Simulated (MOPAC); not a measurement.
# PM7-HH run of VH2SClO2 (SMILES [OH][V]([OH])(=[S])[Cl])

What is the vertical ionisation energy of VH2SClO2 at PM7-HH? 

The results are computed with MOPAC 23.2.5.

3 further runs of the same task are left out: 3 set aside as unsound or not needed.

**1. The structure to begin with**

VH2SClO2 has 7 atoms, charge 0, and is taken as a singlet. As SMILES, `[OH][V]([OH])(=[S])[Cl]`. The shape was relaxed beforehand at PM7-HH. This is one conformer, not always the lowest.

Bond lengths: O1–V2 1.769 Å, V2–O3 1.769 Å, V2–S4 1.984 Å, V2–Cl5 2.238 Å, O1–H6 0.936 Å, O3–H7 0.936 Å. Angles: O1–V2–O3 119.0°, O1–V2–S4 110.9°, O1–V2–Cl5 101.7°, O3–V2–S4 110.9°, O3–V2–Cl5 101.6°, S4–V2–Cl5 111.9°, V2–O1–H6 177.6°, V2–O3–H7 177.6°.

**2. The harmonic vibrations at PM7-HH**

input.mop reads:

```
PM7-HH THERMO(200,600,200) FORCE AUX(PRECISION=9) THREADS=1
ClH2O2SV charge 0

O     -1.313554 1     0.564754 1     0.857664 1
V     -0.005247 1     0.036692 1    -0.209534 1
O      1.493171 1    -0.573749 1     0.505700 1
S     -0.684053 1    -1.207720 1    -1.597097 1
Cl     0.672591 1     1.979459 1    -1.089093 1
H     -2.006850 1     0.878079 1     1.403088 1
H      2.305615 1    -0.871038 1     0.863196 1
```

On the command line:

```
$ mopac input.mop
```

input.out, shortened:

```text
MOPAC v23.2.5
PM7-HH CALCULATION RESULTS
[...]
           Empirical Formula: H2 O2 V S Cl  =     7 atoms
      MOLECULAR POINT GROUP   :   Cs
[...]
 DIPOLE           X         Y         Z       TOTAL
 POINT-CHG.    -2.033     3.452     0.516     4.039
 HYBRID        -0.476     0.809    -0.335     0.997
 SUM           -2.509     4.261     0.180     4.948
          GRADIENT NORM =   0.07220
[...]
          ZERO POINT ENERGY      15.607 KCAL/MOL
[...]
 FREQUENCY           111.16         V 2 -- O 3         +35.8% (107.1%)      0.5%
[...]
 FREQUENCY           134.55         O 1 -- V 2         +26.0% (138.1%)      4.2%
[...]
 FREQUENCY           673.05         O 1 -- V 2         +30.9% ( 81.2%)     67.3%
[...]
 FREQUENCY           753.31         V 2 -- O 3         +34.0% ( 83.4%)     91.5%
[...]
 FREQUENCY          2747.36         O 3 -- H 7         +49.8% ( 70.8%)    100.0%
[...]
 FREQUENCY          2759.04         O 1 -- H 6         +49.8% ( 70.6%)    100.0%
[...]
   TEMP. (K)   PARTITION FUNCTION   H.O.F.    ENTHALPY  HEAT CAPACITY ENTROPY
                                   KCAL/MOL   CAL/MOLE    CAL/K/MOL  CAL/K/MOL
 298.00  VIB.     0.5205D+02                  2920.3424    18.1095    17.6536
         ROT.     0.3217D+06                   888.2803     2.9808    28.1811
         INT.     0.1674D+08                  3808.6227    21.0903    45.8348
         TRA.     0.1820D+28                  1480.4672     4.9680    40.9731
         TOT.                     -160.680    5289.0899    26.0583    86.8078
 200.00  VIB.     0.1000D+02                  1347.1407    13.6391    11.3115
         ROT.     0.1769D+06                   596.1613     2.9808    26.9925
[...]
           FORCE CONSTANT IN CARTESIAN COORDINATES (Millidynes/A)
    ATOM   CHEMICAL       X               Y               Z
   NUMBER   SYMBOL  FORCE CONSTANT  FORCE CONSTANT  FORCE CONSTANT
      1       O        6.902614        0.507904        0.610095
      2       V        5.395573        4.502668        3.915601
      3       O        2.003592        5.406961        0.610061
      4       S        0.602479        1.335202        1.803888
      5      Cl        0.164833        0.279459        1.797413
      6       H        4.273759        0.173113        0.188864
      7       H        1.202495        3.244406        0.188834
[...]
 * JOB ENDED NORMALLY *
[...]
```

It took 0.68 s on 1 thread of Arm Neoverse V2, shared host.

**3. The doublet cation: a single-point energy at PM7-HH**

job.mop reads:

```
disp 1scf charge=1 pm7-hh threads=1 aux(precision=6)
ClH2O2SV

O -1.313554 1 0.564754 1 0.857664 1
V -0.005247 1 0.036692 1 -0.209534 1
O 1.493171 1 -0.573749 1 0.505700 1
S -0.684053 1 -1.207720 1 -1.597097 1
Cl 0.672591 1 1.979459 1 -1.089093 1
H -2.006850 1 0.878079 1 1.403088 1
H 2.305615 1 -0.871038 1 0.863196 1
```

On the command line:

```
$ mopac job.mop
```

job.out, shortened:

```text
MOPAC v23.2.5
PM7-HH CALCULATION RESULTS
[...]
           Empirical Formula: H2 O2 V S Cl  =     7 atoms
      MOLECULAR POINT GROUP   :   Cs
[...]
     SCF FIELD WAS ACHIEVED
[...]
                              SUM =         44.44679 KCAL/MOL = FINAL HEAT OF FORMATION
          TOTAL ENERGY            =      -1180.46658 EV
          ELECTRONIC ENERGY       =      -3228.23415 EV
          CORE-CORE REPULSION     =       2047.76757 EV
          COSMO AREA              =        135.08 SQUARE ANGSTROMS
          COSMO VOLUME            =        125.74 CUBIC ANGSTROMS
          IONIZATION POTENTIAL    =         14.692570 EV
          ALPHA SOMO LUMO (EV)    =        -14.792 -7.316
          BETA  SOMO LUMO (EV)    =        -14.693 -8.602
          NO. OF ALPHA ELECTRONS  =         16
          NO. OF BETA  ELECTRONS  =         15
          MOLECULAR WEIGHT        =        152.4691         POINT GROUP:  Cs
[...]
                             CARTESIAN COORDINATES
   1    O       -1.313554000     0.564754000     0.857664000
   2    V       -0.005247000     0.036692000    -0.209534000
   3    O        1.493171000    -0.573749000     0.505700000
   4    S       -0.684053000    -1.207720000    -1.597097000
   5   Cl        0.672591000     1.979459000    -1.089093000
   6    H       -2.006850000     0.878079000     1.403088000
   7    H        2.305615000    -0.871038000     0.863196000
           Empirical Formula: H2 O2 V S Cl  =     7 atoms
      MOLECULAR POINT GROUP   :   Cs
[...]
              NET ATOMIC CHARGES AND DIPOLE CONTRIBUTIONS
  ATOM NO.   TYPE          CHARGE      No. of ELECS.   s-Pop       p-Pop       d-Pop
    1          O          -0.690719        6.6907     1.69020     5.00051
    2          V           1.635807        3.3642     0.09093     0.45577     2.81749
    3          O          -0.691713        6.6917     1.69012     5.00160
    4          S           0.109551        5.8904     1.89511     3.97166     0.02368
    5         Cl          -0.234776        7.2348     1.98690     5.24550     0.00239
    6          H           0.435752        0.5642     0.56425
    7          H           0.436098        0.5639     0.56390
 DIPOLE           X         Y         Z       TOTAL
 POINT-CHG.    -1.285    -3.579     1.367     4.041
 HYBRID        -0.079    -0.295     0.383     0.489
 SUM           -1.364    -3.874     1.750     4.464
[...]
 * JOB ENDED NORMALLY *
[...]
```

Wall time 0.14 s (1 thread of Arm Neoverse V2, shared host).

**4. What came out**

Level: PM7-HH.

```
                                          quantity            value
                  run 2, PM7-HH: heat of formation  -160.7 kcal/mol
         run 2, PM7-HH: lowest harmonic wavenumber         111 cm⁻¹
        run 2, PM7-HH: highest harmonic wavenumber        2759 cm⁻¹
                  run 2, PM7-HH: zero-point energy      65.3 kJ/mol
                      doublet cation: total energy     -43.38135 Eh
        doublet cation: HOMO energy (over α and β)        -14.69 eV
        doublet cation: LUMO energy (over α and β)         -8.60 eV
                 doublet cation: dispersion energy     -1.97 kJ/mol
                 doublet cation: heat of formation    44.4 kcal/mol
                              doublet cation: ⟨S²⟩            0.755
vertical ionisation energy (to the doublet cation)         8.895 eV
```

What this shows: Removing an electron at fixed nuclei costs 8.90 eV (205 kcal/mol). All 15 modes (run 2, PM7-HH) are real, so the shape is a minimum at this level.
